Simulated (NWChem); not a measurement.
```
            SMILES  formula  geometry optimised at
-  ---------------  -------  ---------------------
A  C(Br)(Br)(Br)Br     CBr4          PBE0/def2-SVP
B        O=C1CCCC1    C5H8O          PBE0/def2-SVP
C       C1=CCCC=C1     C6H8          PBE0/def2-SVP
D          C1CCOC1    C4H8O          PBE0/def2-SVP
```

Task: Rank by dipole moment, lowest first, as NWChem gives it at B3LYP/def2-SVPD. Flexible species stand in one conformer each, which need not be the lowest.

Result: A (0.00 D), C (0.48 D), D (1.82 D), B (3.26 D)
